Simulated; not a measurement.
# An N vacancy in wurtzite AlN, 95 atoms, charge 0, part 2 of 2

PAW. Earlier steps stand in the parts before.

### Step 5. Single point with HSE06

in.yaml reads:

```yaml
crystal:
  lattice:
    - [9.341448, 0.000000, 0.000000]
    - [0.000000, 10.786575, 0.000000]
    - [0.000000, 0.000000, 9.967057]
  atoms:
    - { symbol: Al, position: [0.165062, 0.080904, 0.249401] }
    - { symbol: Al, position: [0.163997, 0.084450, 0.748686] }
    - { symbol: Al, position: [0.998718, 0.332257, 0.249853] }
    - { symbol: Al, position: [0.999840, 0.335272, 0.747841] }
    - { symbol: Al, position: [0.499416, 0.080817, 0.248746] }
    - { symbol: Al, position: [0.499326, 0.086523, 0.747833] }
    - { symbol: Al, position: [0.328723, 0.329205, 0.242218] }
    - { symbol: Al, position: [0.335342, 0.330868, 0.752029] }
    - { symbol: Al, position: [0.166789, 0.582054, 0.249977] }
    - { symbol: Al, position: [0.168263, 0.585247, 0.749752] }
    - { symbol: Al, position: [0.998973, 0.831331, 0.251242] }
    - { symbol: Al, position: [0.999206, 0.834243, 0.749822] }
    - { symbol: Al, position: [0.832300, 0.080993, 0.249218] }
    - { symbol: Al, position: [0.833547, 0.088004, 0.748249] }
    - { symbol: Al, position: [0.669850, 0.328679, 0.240693] }
    - { symbol: Al, position: [0.657860, 0.339804, 0.744843] }
    - { symbol: Al, position: [0.497305, 0.584369, 0.245261], spin: 0.25 }
    - { symbol: Al, position: [0.504349, 0.601347, 0.747823] }
    - { symbol: Al, position: [0.332442, 0.831062, 0.250517] }
    - { symbol: Al, position: [0.331743, 0.839627, 0.751129] }
    - { symbol: Al, position: [0.830779, 0.581838, 0.250229] }
    - { symbol: Al, position: [0.835993, 0.586003, 0.752650] }
    - { symbol: Al, position: [0.665189, 0.829298, 0.252506] }
    - { symbol: Al, position: [0.670003, 0.844099, 0.754528] }
    - { symbol: Al, position: [0.998863, 0.164229, 0.498288] }
    - { symbol: Al, position: [0.999141, 0.167307, 0.999036] }
    - { symbol: Al, position: [0.332783, 0.163435, 0.497298] }
    - { symbol: Al, position: [0.331858, 0.164825, 0.998609] }
    - { symbol: Al, position: [0.167946, 0.413843, 0.498914] }
    - { symbol: Al, position: [0.164000, 0.417434, 0.998738] }
    - { symbol: Al, position: [0.999339, 0.663916, 0.500142] }
    - { symbol: Al, position: [0.000088, 0.666923, 0.001611] }
    - { symbol: Al, position: [0.665685, 0.163877, 0.496733] }
    - { symbol: Al, position: [0.665761, 0.166494, 0.995969] }
    - { symbol: Al, position: [0.500329, 0.415954, 0.455885], spin: 0.25 }
    - { symbol: Al, position: [0.498888, 0.416750, 0.995561] }
    - { symbol: Al, position: [0.338628, 0.658557, 0.503880], spin: 0.25 }
    - { symbol: Al, position: [0.331939, 0.667806, 0.996409] }
    - { symbol: Al, position: [0.166376, 0.912975, 0.500030] }
    - { symbol: Al, position: [0.165351, 0.916668, 0.000437] }
    - { symbol: Al, position: [0.829779, 0.414115, 0.499152] }
    - { symbol: Al, position: [0.833661, 0.417056, 0.997525] }
    - { symbol: Al, position: [0.662107, 0.651951, 0.516794], spin: 0.25 }
    - { symbol: Al, position: [0.667678, 0.668243, 0.996472] }
    - { symbol: Al, position: [0.500118, 0.912324, 0.500351] }
    - { symbol: Al, position: [0.499202, 0.917924, 0.001648] }
    - { symbol: Al, position: [0.830895, 0.912003, 0.500369] }
    - { symbol: Al, position: [0.833277, 0.917795, 0.001857] }
    - { symbol: N, position: [0.998913, 0.165503, 0.190329] }
    - { symbol: N, position: [0.999878, 0.169541, 0.688895] }
    - { symbol: N, position: [0.332001, 0.162633, 0.188479] }
    - { symbol: N, position: [0.331145, 0.166554, 0.688183] }
    - { symbol: N, position: [0.164235, 0.415932, 0.189072] }
    - { symbol: N, position: [0.171370, 0.417498, 0.690217] }
    - { symbol: N, position: [0.999112, 0.664835, 0.192720] }
    - { symbol: N, position: [0.001900, 0.667025, 0.690560] }
    - { symbol: N, position: [0.665886, 0.162557, 0.186104] }
    - { symbol: N, position: [0.665368, 0.170885, 0.687658] }
    - { symbol: N, position: [0.498992, 0.413557, 0.189429] }
    - { symbol: N, position: [0.529806, 0.511206, 0.596767] }
    - { symbol: N, position: [0.330780, 0.666251, 0.186397] }
    - { symbol: N, position: [0.330032, 0.675235, 0.694774] }
    - { symbol: N, position: [0.165417, 0.914613, 0.191464] }
    - { symbol: N, position: [0.164776, 0.918911, 0.690450] }
    - { symbol: N, position: [0.833953, 0.415732, 0.187955] }
    - { symbol: N, position: [0.831330, 0.418562, 0.690551] }
    - { symbol: N, position: [0.665630, 0.664909, 0.187477] }
    - { symbol: N, position: [0.678883, 0.681990, 0.704741] }
    - { symbol: N, position: [0.499147, 0.914380, 0.192292] }
    - { symbol: N, position: [0.500092, 0.920078, 0.691246] }
    - { symbol: N, position: [0.832187, 0.914263, 0.192806] }
    - { symbol: N, position: [0.835714, 0.922464, 0.690701] }
    - { symbol: N, position: [0.165830, 0.079942, 0.439926] }
    - { symbol: N, position: [0.164941, 0.083142, 0.939714] }
    - { symbol: N, position: [0.999262, 0.331767, 0.440987] }
    - { symbol: N, position: [0.999458, 0.333448, 0.938498] }
    - { symbol: N, position: [0.499361, 0.079538, 0.439462] }
    - { symbol: N, position: [0.498737, 0.083986, 0.938657] }
    - { symbol: N, position: [0.330463, 0.328127, 0.433052] }
    - { symbol: N, position: [0.330528, 0.332635, 0.942903] }
    - { symbol: N, position: [0.168954, 0.580483, 0.441451] }
    - { symbol: N, position: [0.165723, 0.583518, 0.940189] }
    - { symbol: N, position: [0.999162, 0.830329, 0.441727] }
    - { symbol: N, position: [0.998955, 0.833356, 0.941399] }
    - { symbol: N, position: [0.832033, 0.079426, 0.439872] }
    - { symbol: N, position: [0.833088, 0.084147, 0.939340] }
    - { symbol: N, position: [0.669466, 0.326573, 0.429561] }
    - { symbol: N, position: [0.666044, 0.334572, 0.938714] }
    - { symbol: N, position: [0.499580, 0.583630, 0.937642] }
    - { symbol: N, position: [0.333952, 0.827142, 0.441781] }
    - { symbol: N, position: [0.332857, 0.835514, 0.941554] }
    - { symbol: N, position: [0.830793, 0.580254, 0.441518] }
    - { symbol: N, position: [0.834928, 0.583481, 0.942455] }
    - { symbol: N, position: [0.663698, 0.822946, 0.444260] }
    - { symbol: N, position: [0.666104, 0.837169, 0.944432] }
  symmetry: { detect: false }
kpoints:
  mp_grid: { grid: [1, 1, 1], shift: [0.25, 0.25, 0.25] }
hamiltonian:
  xc: hse06
magnetization:
  spin_polarized: true
scf:
  occupations: { method: fermi_dirac, width: 0.01 }
output:
  forces: true
  eigenvalues: true
  populations: true
  eigenstates: { kpoints: [[0.25, 0.25, 0.25]], e_range: [-6.0, 6.0], localisation: true }
```

Started as:

```
> dft run in.yaml --threads 8 --pin off --max-ram 118750MiB --runs-dir r --events-out ev --progress --plain --backend cuda --devices 0, --max-vram 170GiB
```

Only the run's report was kept, not its log:

```csv
item,value
plane waves,19611
k points,1
bands,285
electrons,379
SCF iterations,26
outer exchange loops,2
free energy (eV),-43992.3072
E at zero smearing (eV),-43992.3072
Fermi energy (eV),9.530
magnetisation (μB),1.000
largest force (eV/Å),0.250 on atom 8
```

It took 26 s on 1 × NVIDIA GB200 with 8 threads of Arm Neoverse-V2, shared host; peak host memory 3.6 GiB.

Top filled level 8.746 eV, lowest empty level 10.313 eV: 1.57 eV apart at the single k point (¼, ¼, ¼).

Frontier states and how far they spread:

| level (eV) | spin | filling | atoms sharing it | main element | its share | largest atom |
| --- | --- | --- | --- | --- | --- | --- |
| 0.00 | up | 1.00 | 10.5 | Al | 0.56 | Al8 (0.18) |
| 1.57 | down | 0.00 | 11.2 | Al | 0.60 | Al8 (0.19) |

Where the spin sits (Löwdin, μB): Al8 +0.29, N60 +0.20, Al16 +0.15, Al17 +0.07, N80 +0.05, Al35 +0.04.

### Step 6. What came out

The summary covers parts 1 to 2.

```
                   level        time  top filled to lowest empty (eV)  moment (μB)
      PBEsol, relaxation   5 s (GPU)                             0.71         1.00
                   HSE06  25 s (GPU)                             1.67         1.00
HSE06, at the band's top  26 s (GPU)                             1.57         1.00
```

| quantity | value |
| --- | --- |
| relaxation | 6 recorded steps, 1.37 eV gained |
| largest shift | 0.11 Å (Al43) |
| barrier forwards, backwards | 3.47, 3.49 eV |
| jump | N by 2.95 Å |
| band iterations | 15 |
| top less start by HSE06 | 3.80 eV |
| largest local moment | +0.29 μB on Al |

Relaxation gains 1.37 eV, with shifts up to 0.11 Å (Al43). The PBEsol barrier is 3.47 eV forwards and 3.49 eV back, about 134 times kT at 300 K. The cell's size and k points aren't converged for it. The top is a first-order saddle. On the same two geometries HSE06 gives 3.80 eV. At the same k points, PBEsol gives a spacing 0.96 eV smaller than the 1.67 eV of HSE06. In a defect cell this spacing can involve defect levels, so it need not be the gap.
